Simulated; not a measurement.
# Si3MoPt2: what a guessed cell relaxes into, part 3 of 3

Aim: relax a trial structure of Si3MoPt2 and see where it ends.

DFT PBE, scalar-relativistic, plane waves, PAW.

## 4. Spin check on a coarse mesh

The input, input.yaml:

```yaml
crystal:
  lattice:
    - [0.0, 4.0754840673, 4.7301504667]
    - [2.7289416517, 0.0, 4.7301504667]
    - [2.7289416517, 4.0754840673, 0.0]
  atoms:
    - { symbol: Si, position: [0.2405830201, 0.2405830201, 0.7594169799] }
    - { symbol: Si, position: [0.7594169799, 0.7594169799, 0.2405830201] }
    - { symbol: Si, position: [0.0, 0.0, 0.0] }
    - { symbol: Mo, position: [0.5, 0.5, 0.5], spin: 1.0 }
    - { symbol: Pt, position: [0.25, 0.25, 0.25] }
    - { symbol: Pt, position: [0.75, 0.75, 0.75] }
basis:
  ecutwfc: 420
kpoints:
  mp_grid: { grid: [4, 4, 4] }
hamiltonian:
  xc: pbe
scf:
  occupations: { method: gaussian, width: 0.1 }
  lower_state_search: "off"
output:
  forces: true
  stress: true
  eigenvalues: true
  populations: true
magnetization:
  spin_polarized: true
```

Run with:

```console
dft run input.yaml --threads 1 --pin off --max-ram 2560MiB --backend cpu --events-out ev --progress --plain --runs-dir out
```

The log of the run, shortened:

```text
[...]
SCF converged after 21 iterations
Magnetization: 1.8252 μB (31.9126 up, 30.0874 down)
Absolute magnetization: 2.0198 μB (∫|ρ↑−ρ↓|, with the PAW one-centre terms)
Spin contamination: 0.0986 ħ² per cell (⟨S²⟩ above its minimum at these occupations)
[...]
        0.000000       0.000000       4.014238
  P = ⅓ Tr σ = 1.3210 GPa (13.210 kbar)
--- Band table (eV; the first three rows and the last of 36) ---
[...]
--- Löwdin populations: 6 sites ---
  site symbol       q [e]    m [muB]
     0     Si      4.0405     0.0083
     1     Si      4.0405     0.0083
     2     Si      4.0628    -0.0911
     3     Mo     13.8655     1.7585
     4     Pt     17.7325     0.0650
     5     Pt     17.7325     0.0650
  spilling = 0.008479 (of n_electrons = 62.000000)
```

Run time: 19 s. Hardware: 1 thread of Arm Neoverse V2, shared host; peak memory 0.45 GiB.

Site by site:

```csv
atom,moment in the atom's sphere (μB),Löwdin electrons
Si1,0.01,4.04
Si2,0.01,4.04
Si3,-0.02,4.06
Mo4,1.17,13.87
Pt5,0.07,17.73
Pt6,0.07,17.73
```

The Löwdin counts miss 0.53 of the 62 electrons, which the atomic orbitals do not span, so they are no charges.

The same cell is solved with trial moments on Mo. The largest site moment that stays is 1.17 μB and the cell's total 1.83 μB. The workflow keeps spin only above 0.25 μB on a site, so spin is kept from here on.

## 5. Relaxation on the finer mesh

The end of the coarse run is made exact in the group found at a tolerance of 0.06 Å and reduced to its primitive cell.

input.yaml: that of step 4 with these lines changed.

```diff
@@ -9,3 +9,3 @@
     - { symbol: Si, position: [0.0, 0.0, 0.0] }
-    - { symbol: Mo, position: [0.5, 0.5, 0.5], spin: 1.0 }
+    - { symbol: Mo, position: [0.5, 0.5, 0.5], spin: 1.29 }
     - { symbol: Pt, position: [0.25, 0.25, 0.25] }
@@ -15,3 +15,3 @@
 kpoints:
-  mp_grid: { grid: [4, 4, 4] }
+  mp_grid: { grid: [10, 10, 10] }
 hamiltonian:
@@ -20,3 +20,2 @@
   occupations: { method: gaussian, width: 0.1 }
-  lower_state_search: "off"
 output:
@@ -28 +27,6 @@
   spin_polarized: true
+relax:
+  adjacent_minimum: "off"
+  f_tol: 0.01
+  max_steps: 80
+  cell: { stress_tol: 0.05 }
```

Run with:

```console
dft run input.yaml --threads 1 --pin off --max-ram 2560MiB --backend cpu --events-out ev --progress --plain --runs-dir out
```

The log of the run:

```text
Warning: RAYON_NUM_THREADS=1 ignored (pool sized by the plan → 1); use --threads N
Engine: dft, aarch64-unknown-linux-gnu
Pseudopotentials: kind: paw
Pseudopotential: Si, paw, valence charge 4, recommended cutoff 420 eV (normal), Si.paw
Pseudopotential: Mo, paw, valence charge 14, recommended cutoff 420 eV (normal), Mo.paw
Pseudopotential: Pt, paw, valence charge 18, recommended cutoff 420 eV (normal), Pt.paw
Functional definition: PBE
  parameter kappa = 0.804
  parameter beta = 0.06672455060314922
  exchange = pbe_x(kappa = kappa, mu = beta*pi^2/3)
  correlation = pbe_c(beta = beta)
Crystal: 6 atoms, lattice volume = 105.215 Å³
Basis set: ecut = 420 eV, 2063 PW (Γ), exchange–correlation on 90×80×72 points (8 copies of the dense FFT grid, shifted against one another)
Bands: 38, of which v1, the nominal top of the filled ones, is band 31 counted from 1 (30 counted from 0)
Symmetry: 8 space group operations
Space group: Fmmm (ITA 69), of the structure as read, at distance tolerance 4.7e-5 Å
Magnetic group: BNS 69.521 (UNI 619), of the structure as read, at distance tolerance 4.7e-5 Å
k-points: 171 of 1000
Non-local potential: Si, projectors of the file, l = 0: 2, l = 1: 2, l = 2: 2
Non-local potential: Mo, projectors of the file, l = 0: 3, l = 1: 2, l = 2: 2, l = 3: 1
Non-local potential: Pt, projectors of the file, l = 0: 3, l = 1: 2, l = 2: 2, l = 3: 1
PAW form: soft (Blöchl's): semilocal exchange-correlation on the pseudo side does not see the compensation charge
PAW one-centre angular grid: Si, 110 points (default); XC on 64 Gauss nodes
PAW one-centre angular grid: Mo, 590 points (default); XC on 64 Gauss nodes
PAW one-centre angular grid: Pt, 590 points (default); XC on 64 Gauss nodes
Initial density: superposition of atomic densities (chi_scale 0.1, normalization cell)
Starting moments: Σ|m| = 1.29 μB on 1 of 6 sites
Initial wavefunctions: pseudopotential atomic-orbital guess
Functional: x = pbe(κ = 0.804, μ = 0.2195149727645171), c = pbe(β = 0.06672455060314922)
SCF iter   1: F=—  HF=-31909.659610 eV  |F-HF|=—  |Δ(HF+E_count)|=         —  Δρ=4.26e-2 (↑4.26e-2 ↓4.25e-2)  dr2=1.12e1  dr2_m=1.94e-2  M=1.079 μB ∫|m|=1.203 μB  β_m=0.30  ethr=3.10e-3  ⟨swp⟩=6.4  Hψ=53258  notcnv=0
Mixer restart at iter 1: flushing history
preconditioner: auto → Kerker (q_TF=auto, 2.498 Å⁻¹)  [metal: Δε(μ)=0.005 eV  Ē_g=6.113 eV  σ=0.100 eV  W_gap=0.03  n_scr=26 (ndim 8)  ℏωp=22.3 eV  f_vac=0.000  D(μ)=5.32/eV (n_scr^D=44)]
spin=Collinear: Kerker preconditioning applied to the charge; magnetization (m = ρ↑ − ρ↓) channel mixes plain (no charge-response kernel on spin).
SCF iter   2: F=—  HF=-31907.991406 eV  |F-HF|=—  |Δ(HF+E_count)|=    1.67e0  Δρ=2.35e-2 (↑2.35e-2 ↓2.34e-2)  dr2=3.28e0  dr2_m=1.03e-2  M=1.108 μB ∫|m|=1.222 μB  β_m=0.45  ethr=3.10e-3  ⟨swp⟩=2.0  Hψ=22579  notcnv=0  defer=430
SCF iter   3: F=—  HF=-31907.327268 eV  |F-HF|=—  |Δ(HF+E_count)|=   6.64e-1  Δρ=8.38e-3 (↑7.99e-3 ↓8.38e-3)  dr2=3.17e-1  dr2_m=4.34e-3  M=1.166 μB ∫|m|=1.278 μB  β_m=0.62  ethr=3.10e-3  ⟨swp⟩=2.3  Hψ=20631  notcnv=0  defer=430
SCF iter   4: F=—  HF=-31907.300600 eV  |F-HF|=—  |Δ(HF+E_count)|=   2.67e-2  Δρ=4.02e-3 (↑4.02e-3 ↓2.84e-3)  dr2=5.75e-2  dr2_m=2.85e-3  M=1.269 μB ∫|m|=1.374 μB  β_m=0.81  ethr=5.11e-4  ⟨swp⟩=2.0  Hψ=17439  notcnv=0  defer=432
SCF iter   5: F=—  HF=-31907.354173 eV  |F-HF|=—  |Δ(HF+E_count)|=         —  Δρ=5.54e-3 (↑5.54e-3 ↓4.59e-3)  dr2=6.95e-3  dr2_m=2.33e-2  M=1.633 μB ∫|m|=1.751 μB  β_m=0.81  ethr=9.27e-5  ⟨swp⟩=2.0  Hψ=23280  notcnv=0  defer=450
Mixer restart at iter 5: flushing history
SCF iter   6: F=—  HF=-31907.355217 eV  |F-HF|=—  |Δ(HF+E_count)|=   1.04e-3  Δρ=3.01e-3 (↑3.01e-3 ↓2.68e-3)  dr2=1.97e-3  dr2_m=7.36e-3  M=1.742 μB ∫|m|=1.885 μB  β_m=0.90  ethr=1.12e-5  ⟨swp⟩=2.0  Hψ=22204  notcnv=0  defer=450
SCF iter   7: F=—  HF=-31907.356917 eV  |F-HF|=—  |Δ(HF+E_count)|=   1.70e-3  Δρ=5.18e-4 (↑3.76e-4 ↓5.18e-4)  dr2=8.35e-4  dr2_m=1.14e-4  M=1.847 μB ∫|m|=2.029 μB  β_m=0.95  ethr=3.17e-6  ⟨swp⟩=2.2  Hψ=23646  notcnv=0  defer=451
SCF iter   8: F=—  HF=-31907.356911 eV  |F-HF|=—  |Δ(HF+E_count)|=   5.84e-6  Δρ=2.36e-4 (↑2.36e-4 ↓1.98e-4)  dr2=1.55e-4  dr2_m=1.91e-5  M=1.856 μB ∫|m|=2.045 μB  β_m=0.98  ethr=1.35e-6  ⟨swp⟩=2.0  Hψ=19160  notcnv=0  defer=446
SCF iter   9: F=—  HF=-31907.356969 eV  |F-HF|=—  |Δ(HF+E_count)|=   5.75e-5  Δρ=1.38e-4 (↑1.38e-4 ↓7.43e-5)  dr2=4.21e-5  dr2_m=6.78e-6  M=1.858 μB ∫|m|=2.049 μB  β_m=0.99  ethr=2.50e-7  ⟨swp⟩=2.0  Hψ=20522  notcnv=0  defer=445
SCF iter  10: F=—  HF=-31907.356972 eV  |F-HF|=—  |Δ(HF+E_count)|=   3.56e-6  Δρ=3.38e-5 (↑3.38e-5 ↓3.16e-5)  dr2=3.91e-6  dr2_m=4.42e-7  M=1.861 μB ∫|m|=2.054 μB  β_m=0.99  ethr=6.79e-8  ⟨swp⟩=2.0  Hψ=20091  notcnv=0  defer=445
SCF iter  11: F=—  HF=-31907.356974 eV  |F-HF|=—  |Δ(HF+E_count)|=   2.18e-6  Δρ=1.13e-5 (↑8.66e-6 ↓1.13e-5)  dr2=6.02e-7  dr2_m=3.63e-8  M=1.862 μB ∫|m|=2.055 μB  β_m=1.00  ethr=6.31e-9  ⟨swp⟩=2.0  Hψ=21740  notcnv=0  defer=445
SCF iter  12: F=—  HF=-31907.356975 eV  |F-HF|=—  |Δ(HF+E_count)|=   1.17e-7  Δρ=5.22e-6 (↑5.22e-6 ↓2.53e-6)  dr2=7.54e-8  dr2_m=9.27e-9  M=1.862 μB ∫|m|=2.055 μB  β_m=1.00  ethr=9.71e-10  ⟨swp⟩=2.0  Hψ=19993  notcnv=0  defer=445
SCF iter  13: F=—  HF=-31907.356975 eV  |F-HF|=—  |Δ(HF+E_count)|=   7.13e-9  Δρ=1.50e-6 (↑1.50e-6 ↓1.24e-6)  dr2=1.15e-8  dr2_m=6.27e-10  M=1.862 μB ∫|m|=2.055 μB  β_m=1.00  ethr=1.22e-10  ⟨swp⟩=2.0  Hψ=19978  notcnv=0  defer=445
SCF iter  14: F=-31907.356975 eV  HF=-31907.356975 eV  |F-HF|=1.24e-9  |Δ(HF+E_count)|=   2.78e-9  Δρ=4.80e-7 (↑3.87e-7 ↓4.80e-7)  dr2=1.47e-9  dr2_m=4.83e-11  M=1.862 μB ∫|m|=2.055 μB  ethr=1.85e-11  ⟨swp⟩=7.8  Hψ=43955  notcnv=0
SCF 1 converged in 14 iterations: F = -31907.356975 eV  dr2 = 1.47e-9
relax step   1: F+E_penalty+E_count = -31907.35697454 eV  Δ(F+E_penalty+E_count) = +0.000e0 eV  max|allowed force component| = 2.406e-1 eV/Å  Δτ_max = 0.0000 Å  P = +1.407 GPa  Ω = 105.215 Å³  (14 SCF iters, dr2 threshold 1.00e-7 eV, accepted)
[... 18 lines left out ...]
relax step   2: F+E_penalty+E_count = -31907.38359658 eV  Δ(F+E_penalty+E_count) = -2.662e-2 eV  max|allowed force component| = 8.293e-2 eV/Å  Δτ_max = 0.0163 Å  P = +0.172 GPa  Ω = 106.384 Å³  energy of the carried Pulay correction = -3.168e-4 eV  (9 SCF iters, dr2 threshold 6.00e-7 eV, accepted)
[... 15 lines left out ...]
relax step   3: F+E_penalty+E_count = -31907.38656618 eV  Δ(F+E_penalty+E_count) = -2.970e-3 eV  max|allowed force component| = 2.322e-2 eV/Å  Δτ_max = 0.0080 Å  P = -0.043 GPa  Ω = 106.676 Å³  energy of the carried Pulay correction = -3.952e-4 eV  (8 SCF iters, dr2 threshold 6.00e-7 eV, accepted)
[... 14 lines left out ...]
relax step   4: F+E_penalty+E_count = -31907.38667297 eV  Δ(F+E_penalty+E_count) = -1.068e-4 eV  max|allowed force component| = 1.790e-2 eV/Å  Δτ_max = 0.0048 Å  P = +0.049 GPa  Ω = 106.620 Å³  energy of the carried Pulay correction = -3.801e-4 eV  (8 SCF iters, dr2 threshold 6.34e-8 eV, accepted)
[... 12 lines left out ...]
relax step   5: F+E_penalty+E_count = -31907.38670681 eV  Δ(F+E_penalty+E_count) = -3.385e-5 eV  max|allowed force component| = 8.081e-4 eV/Å  Δτ_max = 0.0017 Å  P = -0.006 GPa  Ω = 106.670 Å³  energy of the carried Pulay correction = -3.937e-4 eV  (7 SCF iters, dr2 threshold 3.35e-8 eV, accepted)
[... 12 lines left out ...]
relax step   6: F+E_penalty+E_count = -31907.38707834 eV  Δ(F+E_penalty+E_count) = -3.715e-4 eV  max|allowed force component| = 7.649e-4 eV/Å  Δτ_max = 0.0000 Å  P = -0.004 GPa  Ω = 106.670 Å³  stress off target by 1.61e-2 GPa  SCF on the basis re-selected at this cell (its energy is not comparable with the rows above)  (6 SCF iters)
basis re-selected at this cell: Δ(F+E_penalty+E_count) = -3.715e-4 eV, ΔP = +0.002 GPa vs the last step (what re-selecting the basis moved, of the pressure what is left beyond the Pulay correction that the steps carried, after the strain that the cell walked since its last selection, with what the two solves' SCF thresholds leave and, on support functions, any second-order correction that the steps lacked; it is no measure of the basis error at this ecutwfc). This SCF's stress stands 1.61e-2 GPa from its target on what of the cell is left free (relax.cell.stress_tol is 5.00e-2 GPa) and its largest allowed force component is 7.65e-4 eV/Å (relax.f_tol is 1.00e-2 eV/Å): within both
SCF converged after 6 iterations
Magnetization: 1.9677 μB (31.9839 up, 30.0161 down)
Absolute magnetization: 2.1873 μB (∫|ρ↑−ρ↓|, with the PAW one-centre terms)
Spin contamination: 0.1091 ħ² per cell (⟨S²⟩ above its minimum at these occupations)
Per-site moments (μB) at R_I (Å): [(0.00740789821295178, 0.9437722811704301), (0.007407898212951667, 0.9437722811704304), (-0.01597603836856848, 0.9437722811704301), (1.333216458112395, 1.0414866004952426), (0.06556676192204434, 1.012915418097861), (0.06556676192204429, 1.0129154180978612)]
Free energy (F): -31907.387078 eV
Harris-Foulkes:  -31907.387078 eV  (|F-HF|=1.46e-11)
Internal energy: -31907.370218 eV  (E = F + TS)
E sigma→0 (E₀):  -31907.378648 eV
Entropy (-TS):   -0.016860 eV (-2.810 meV/atom)
Fermi energy:    13.303178 eV
--- Per-component energies (eV) ---
  E_band       = -693.606216
  E_kinetic    = 1843.343295
  E_local      = -6409.798553  (includes V_loc(G=0)·N_el)
  E_nonlocal   = 621.239545
  E_hartree    = 2478.803956
  E_xc         = -873.389465
  E_vxc        = -975.785689  (∫ρ·V_xc dr)
  E_paw        = -23648.522238  (= ΣΔE_a)
  E_vpaw       = -730.213177  (= ΣTr[D̂ρ^β])
  E_aug_tail   = 0.000456  (compensation charges beyond the density's cutoff)
  E_ewald      = -5919.047215
  E_smearing   = -0.016860  (= −TS)
  E_closure    = 0.000000  (closes the sum)
  Σ components = -31907.387078   (vs F -31907.387078, Δ=0.00e0)
--- Forces (eV/Å), atoms counted from 1 ---
  atom   1  Si     0.00000000     0.00000000     0.00076486
  atom   2  Si     0.00000000     0.00000000    -0.00076486
  atom   3  Si     0.00000000     0.00000000     0.00000000
  atom   4  Mo     0.00000000     0.00000000    -0.00000000
  atom   5  Pt    -0.00000000     0.00000000     0.00000000
  atom   6  Pt     0.00000000     0.00000000     0.00000000
  max |Σ_I F_I| component: 1.08e-19 eV/Å
--- Stress (GPa, compression-positive) ---
       -0.016079       0.000000       0.000000
        0.000000      -0.004783       0.000000
        0.000000       0.000000       0.009195
  P = ⅓ Tr σ = -0.0039 GPa (-0.039 kbar)
--- Band table (eV; the first three rows and the last of 342) ---
  k-point 0 ↑: bands = ["-85.3225", "-85.3066", "-48.0019", "-39.8578", "-39.8122", "-39.7804", "-39.5312", "-39.2540", "-39.2236", "-22.1857", "-22.1602", "-22.1433", "0.9088", "4.4616", "5.9509", "7.1454", "8.2388", "8.5547", "8.6445", "9.3300", "9.4085", "9.4761", "9.8827", "10.6133", "10.7375", "10.7970", "11.4002", "11.7907", "11.8479", "11.8558", "13.2736", "13.3734", "13.5946", "13.7357", "14.1741", "14.2226", "15.2428", "16.4619"]
[... 3 lines left out ...]
--- Relaxed structure (5 steps of the walk, 5 accepted, 1 SCFs on fresh bases) ---
  F+E_penalty+E_count = -31907.38707834 eV   max|allowed force component| = 7.649e-4 eV/Å   (the final SCF, on the basis selected at the relaxed cell)
  cell:  # Å, volume = 106.6701 Å³
    - [0.0, 4.0884990321078565, 4.812748804037994]
    - [2.7105377510818953, 0.0, 4.812748804037994]
    - [2.7105377510818953, 4.0884990321078565, 0.0]
  atoms:
    - { symbol: Si, position: [0.2376950154678533, 0.23769501546785307, 0.7623049845321467] }
    - { symbol: Si, position: [0.7623049845321468, 0.7623049845321466, 0.2376950154678532] }
    - { symbol: Si, position: [-5.730273170580024e-20, -5.730273170580024e-20, 5.730273170580024e-20] }
    - { symbol: Mo, position: [0.5, 0.5, 0.5] }
    - { symbol: Pt, position: [0.25, 0.25, 0.25] }
    - { symbol: Pt, position: [0.7499999999999999, 0.7499999999999999, 0.7500000000000001] }
--- Löwdin populations: 6 sites ---
  site symbol       q [e]    m [muB]
     0     Si      4.0531     0.0062
     1     Si      4.0531     0.0062
     2     Si      4.0772    -0.0925
     3     Mo     13.8136     1.9285
     4     Pt     17.7414     0.0556
     5     Pt     17.7414     0.0556
  spilling = 0.008388 (of n_electrons = 62.000000)
```

It took 9.9 min on 1 thread of Arm Neoverse V2, shared host; peak memory 1.1 GiB.

The steps of the relaxation:

| step | E - E(step 1) (eV/cell) | largest force component (eV/Å) | pressure (GPa) | volume (Å³) |
| --- | --- | --- | --- | --- |
| 1 | 0.0000 | 0.2406 | 1.41 | 105.22 |
| 2 | -0.0266 | 0.0829 | 0.17 | 106.38 |
| 3 | -0.0296 | 0.0232 | -0.04 | 106.68 |
| 4 | -0.0297 | 0.0179 | 0.05 | 106.62 |
| 5 | -0.0297 | 0.0008 | -0.01 | 106.67 |
| 6 | -0.0301 | 0.0008 | 0.00 | 106.67 |

Step 1 is the start. Step 6 repeats the geometry before it on a plane-wave basis chosen anew for that cell, so its energy need not be comparable with the rows above.

Lengths and angles in the start's conventional setting:

|  | before | after | change |
| --- | --- | --- | --- |
| a (Å) | 5.458 | 5.421 | -0.7 % |
| b (Å) | 8.151 | 8.177 | +0.3 % |
| c (Å) | 9.460 | 9.625 | +1.7 % |
| volume (Å³/atom) | 17.54 | 17.78 | +1.4 % |
| shortest distance (Å) | 2.276 | 2.288 | +0.5 % |
| space group (0.01 Å) | Fmmm | Fmmm | same |

Forces and stress were held to the start's 8 operations: a distortion of lower symmetry was not tested.

Per atom:

```csv
atom,moment in the atom's sphere (μB),Löwdin electrons
Si1,0.01,4.05
Si2,0.01,4.05
Si3,-0.02,4.08
Mo4,1.33,13.81
Pt5,0.07,17.74
Pt6,0.07,17.74
```

The Löwdin counts miss 0.52 of the 62 electrons, which the atomic orbitals do not span, so they are no charges.

## 6. Results

The summary covers parts 1 to 3. Changes of volume or cell count from the first structure of part 1.

| quantity | value |
| --- | --- |
| symmetry at the end (tolerance 0.05 Å) | space group Fmmm (No. 69) |
| conventional cell | a = 5.421 Å, b = 8.177 Å, c = 9.625 Å, α = 90.00°, β = 90.00°, γ = 90.00° |
| volume | 17.78 Å³/atom |
| energy over the elements | +0.35 eV/atom |
| gap on the mesh | none (metal) |
| total moment | 1.97 μB/cell |

What this shows: The space group Fmmm (No. 69) is kept, and the volume per atom shrinks by 5.1 % from the first guess. The formation energy is positive, so the separate elements lie lower. No finished test with a distortion of lower symmetry is shown, so the end may be a saddle point. The runs treat Pt without spin-orbit coupling. Other magnetic orders were not searched.
